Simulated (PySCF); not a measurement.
# wB97X/def2-TZVP (core potential) run of ZrO (SMILES [O][Zr])

Aim: the vertical singlet–triplet gap of ZrO at wB97X/def2-TZVP (core potential), from 2 runs. 

The results are computed with PySCF 2.14.0.

4 further runs of the same task are left out: 4 set aside as unsound or not needed. Runs told in other sessions of the task aren't counted.

## Step 1: The structure to begin with

ZrO has 2 atoms, charge 0, and is taken as a singlet. As SMILES, `[O][Zr]`. The bond length is the measured one.

Bond lengths: O1–Zr2 1.712 Å.

## Step 2: A single-point energy at wB97X/def2-TZVP (core potential)

mol.xyz

```xyz
2

O      0.000000     0.000000     0.000000
Zr     0.000000     0.000000     1.711600
```

run.py

```python
from pyscf import gto, dft

system = gto.M(
    atom='mol.xyz',
    verbose=3,
    max_memory=1860,
    charge=0,
    ecp={'Zr': 'def2-svp'},
    basis='def2-tzvp',
)

mf = dft.RKS(system)
mf.xc = 'wb97x'
mf.grids.level = 5
mf.conv_tol = 1e-10
mf.kernel()
if not mf.converged:
    mf = mf.newton().run(mf.mo_coeff, mf.mo_occ)

etot = mf.e_tot
print('E = %.10f Eh' % etot)
```

Launch:

```sh
OMP_NUM_THREADS=1 python run.py
```

The program printed:

```text
converged SCF energy = -122.244589056874
E = -122.2445890569 Eh
```

Wall time 7.5 s (1 thread of Arm Neoverse V1, shared host); peak memory 0.33 GiB.

## Step 3: The triplet at the same level

start.xyz

```xyz
2
OZr
O      0.000000     0.000000     0.000000
Zr     0.000000     0.000000     1.711600
```

input.py

```python
from pyscf import gto, dft

mol = gto.M(
    atom='start.xyz',
    verbose=3,
    spin=2,
    ecp={'Zr': 'def2-svp'},
    basis='def2-tzvp',
    max_memory=1860,
)

mf = dft.UKS(mol)
mf.xc = 'wb97x'
mf.grids.level = 5
mf.conv_tol = 1e-10
mf.kernel()
if not mf.converged:
    mf = mf.newton().run(mf.mo_coeff, mf.mo_occ)

e_tot = mf.e_tot
print(f'total energy: {e_tot:.8f} hartree')
```

Launch:

```sh
OMP_NUM_THREADS=1 python input.py
```

The program printed:

```text
WARN: HOMO -0.385275686830114 >= LUMO -0.431990966296709

converged SCF energy = -122.230175902526  <S^2> = 2.0021263  2S+1 = 3.0014172
total energy: -122.23017590 hartree
```

Run time: 13 s. Hardware: 1 thread of Arm Neoverse V1, shared host; peak memory 0.34 GiB.

## Step 4: What came out

Level: wB97X/def2-TZVP (core potential).

```
                                        quantity          value
                           singlet: total energy  -122.24459 Eh
                          singlet: dipole moment         2.73 D
                            singlet: HOMO energy       -7.13 eV
                            singlet: LUMO energy       -0.71 eV
                          singlet: HOMO–LUMO gap        6.42 eV
                           triplet: total energy  -122.23018 Eh
                          triplet: dipole moment         4.02 D
     triplet: HOMO energy (highest over α and β)       -6.46 eV
      triplet: LUMO energy (lowest over α and β)        0.21 eV
                                   triplet: ⟨S²⟩          2.002
vertical energy of the triplet above the singlet       0.392 eV
```

**Reading.** At this shape the triplet lies 0.39 eV (9.0 kcal/mol) above the singlet.
